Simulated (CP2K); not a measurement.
# GaBH3ClO (SMILES O[B](Cl)[GaH2]): GFN1-xTB

Aim: the energy change on altering one bond length of GaBH3ClO at GFN1-xTB, from 2 runs. 

The results are computed with CP2K 2026.2.

2 further runs of the same task are left out: 2 that didn't finish.

## (1) The molecule

The species is GaBH3ClO (7 atoms), meant as a singlet with charge 0. SMILES: `O[B](Cl)[GaH2]`. Geometry: relaxed at PBE0-D4/def2-TZVP. This is one conformer, not always the lowest.

Bond lengths: O1–B2 1.344 Å, B2–Cl3 1.789 Å, B2–Ga4 2.095 Å, O1–H5 0.965 Å, Ga4–H6 1.572 Å, Ga4–H7 1.572 Å. Angles: O1–B2–Cl3 118.4°, O1–B2–Ga4 123.4°, Cl3–B2–Ga4 118.3°, B2–O1–H5 114.1°, B2–Ga4–H6 121.3°, B2–Ga4–H7 121.3°, H6–Ga4–H7 117.4°.

## (2) The energy at GFN1-xTB

File molecule.inp:

```
&GLOBAL
  PROJECT_NAME molecule
  RUN_TYPE ENERGY
  PRINT_LEVEL MEDIUM
&END GLOBAL

&FORCE_EVAL
  METHOD Quickstep
  &DFT
    &QS
      METHOD XTB
      EPS_DEFAULT 1.0E-10
      &XTB
        GFN_TYPE 1
        CHECK_ATOMIC_CHARGES F
      &END XTB
    &END QS
    &POISSON
      PERIODIC NONE
      POISSON_SOLVER ANALYTIC
    &END POISSON
    &SCF
      SCF_GUESS ATOMIC
      EPS_SCF 1.0E-07
      MAX_SCF 150
      ADDED_MOS 2
      &DIAGONALIZATION
        ALGORITHM STANDARD
      &END DIAGONALIZATION
      &MIXING
        METHOD BROYDEN_MIXING
        ALPHA 0.4
        NBUFFER 8
      &END MIXING
    &END SCF
    &PRINT
      &MOMENTS
        PERIODIC F
        REFERENCE COM
        MAX_MOMENT 1
      &END MOMENTS
      &MO ON
        ENERGIES T
        OCCUPATION_NUMBERS T
        NDIGITS 6
        &EACH
          QS_SCF 0
        &END EACH
        ADD_LAST NUMERIC
      &END MO
      &HIRSHFELD OFF
      &END HIRSHFELD
    &END PRINT
  &END DFT
  &SUBSYS
    &CELL
      ABC 12.2 14.4 12.1
      PERIODIC NONE
    &END CELL
    &COORD
      O      5.020950     5.951800     7.106600
      B      5.834550     6.516000     6.197400
      Cl     6.765450     5.444700     5.109000
      Ga     6.068850     8.587100     5.988700
      H      5.015550     4.986600     7.085400
      H      5.175150     9.413400     4.993400
      H      7.184450     9.366800     6.776000
    &END COORD
  &END SUBSYS
&END FORCE_EVAL
```

The run is started by

```bash
OMP_NUM_THREADS=1 cp2k.psmp molecule.inp > molecule.out
```

What it wrote:

```text
CP2K| version string:                                       CP2K version 2026.2
[...]
 GLOBAL| Method name                                                        CP2K
[...]
 GLOBAL| Run type                                                         ENERGY
[...]
                             - Atoms:                                          7
[...]
                             - Spherical basis functions:                     32
[...]
 Number of electrons:                                                         22
[...]
     1 NoMix/Diag. 0.40E+00    0.0     0.58972790       -13.2919761047 -1.33E+01
[...]
    56 Broy./Diag. 0.40E+00    0.0     0.00000006       -13.3762793010  1.02E-07
  *** SCF run converged in    56 steps ***
[...]
 TB_DIPOLE| Moment [Debye]         -0.49763188      -0.74286924       0.54528924
 TB_DIPOLE| Derivative [a.u.]       0.00000000       0.00000000       0.00000000
[...]
 ENERGY| Total FORCE_EVAL ( QS ) energy [hartree]            -13.376279300966264
[...]
```

It took 0.32 s on 1 thread of Arm Neoverse V2, shared host.

## (3) The distorted shape, same level

File job.inp:

```
&GLOBAL
    PROJECT_NAME job
    RUN_TYPE ENERGY
    PRINT_LEVEL MEDIUM
&END

&FORCE_EVAL
    METHOD QS
    &DFT
        CHARGE 0
        MULTIPLICITY 1
        &QS
            METHOD XTB
            EPS_DEFAULT 1.0E-10
            &XTB
                GFN_TYPE 1
                CHECK_ATOMIC_CHARGES F
            &END
        &END
        &POISSON
            PERIODIC NONE
            POISSON_SOLVER ANALYTIC
        &END
        &SCF
            SCF_GUESS ATOMIC
            EPS_SCF 1.0E-07
            MAX_SCF 150
            ADDED_MOS 2
            &DIAGONALIZATION
                ALGORITHM STANDARD
            &END
            &MIXING
                METHOD BROYDEN_MIXING
                ALPHA 0.4
                NBUFFER 8
            &END
        &END
        &PRINT
            &MOMENTS
                PERIODIC F
                REFERENCE COM
                MAX_MOMENT 1
            &END
            &MO ON
                ENERGIES T
                OCCUPATION_NUMBERS T
                NDIGITS 6
                &EACH
                    QS_SCF 0
                &END
                ADD_LAST NUMERIC
            &END
            &HIRSHFELD OFF
            &END
        &END
    &END
    &SUBSYS
        &CELL
            ABC [angstrom] 12.2 14.4 12.3
            PERIODIC NONE
        &END
        &COORD
            O      5.020950     5.951800     7.312060
            B      5.834550     6.516000     6.402860
            Cl     7.044719     5.123311     4.987941
            Ga     6.068850     8.587100     6.194160
            H      5.015550     4.986600     7.290860
            H      5.175150     9.413400     5.198860
            H      7.184450     9.366800     6.981460
        &END
    &END
&END
```

The run is started by

```bash
OMP_NUM_THREADS=1 cp2k.psmp -i job.inp -o job.out
```

What it wrote:

```text
CP2K| version string:                                       CP2K version 2026.2
[...]
 GLOBAL| Method name                                                        CP2K
[...]
 GLOBAL| Run type                                                         ENERGY
[...]
                             - Atoms:                                          7
[...]
                             - Spherical basis functions:                     32
[...]
 Number of electrons:                                                         22
[...]
     1 NoMix/Diag. 0.40E+00    0.0     0.75600510       -13.2362645888 -1.32E+01
[...]
    48 Broy./Diag. 0.40E+00    0.0     0.00000006       -13.3408269001  7.47E-07
  *** SCF run converged in    48 steps ***
[...]
 TB_DIPOLE| Moment [Debye]         -2.19943781       2.01936749       2.55754608
 TB_DIPOLE| Derivative [a.u.]       0.00000000       0.00000000       0.00000000
[...]
 ENERGY| Total FORCE_EVAL ( QS ) energy [hartree]            -13.340826900138824
[...]
```

It took 0.32 s on 1 thread of Arm Neoverse V2, shared host.

## (4) Summary of results

Level: GFN1-xTB.

| quantity | value |
| --- | --- |
| first shape: total energy | -13.37628 Eh |
| first shape: dipole moment (from atomic charges alone) | 1.05 D |
| first shape: HOMO energy | -11.17 eV |
| first shape: LUMO energy | -6.55 eV |
| first shape: HOMO–LUMO gap | 4.63 eV |
| first shape: dispersion energy | -5.00 kJ/mol |
| distorted shape: total energy | -13.34083 Eh |
| distorted shape: dipole moment (from atomic charges alone) | 3.93 D |
| distorted shape: HOMO energy | -11.93 eV |
| distorted shape: LUMO energy | -7.70 eV |
| distorted shape: HOMO–LUMO gap | 4.23 eV |
| distorted shape: dispersion energy | -5.00 kJ/mol |
| energy change with the B2–Cl3 bond stretched from 1.789 to 2.325 Å | 0.965 eV |

In words: With the B2–Cl3 bond stretched from 1.789 to 2.325 Å the energy rises by 0.96 eV (22.2 kcal/mol). The first shape isn't relaxed at this level, so the change isn't measured from a minimum. The dipole (first shape) comes from point charges on the atoms alone, without atomic dipoles, so it is partial. The dipole (distorted shape) comes from point charges on the atoms alone, without atomic dipoles, so it is partial.
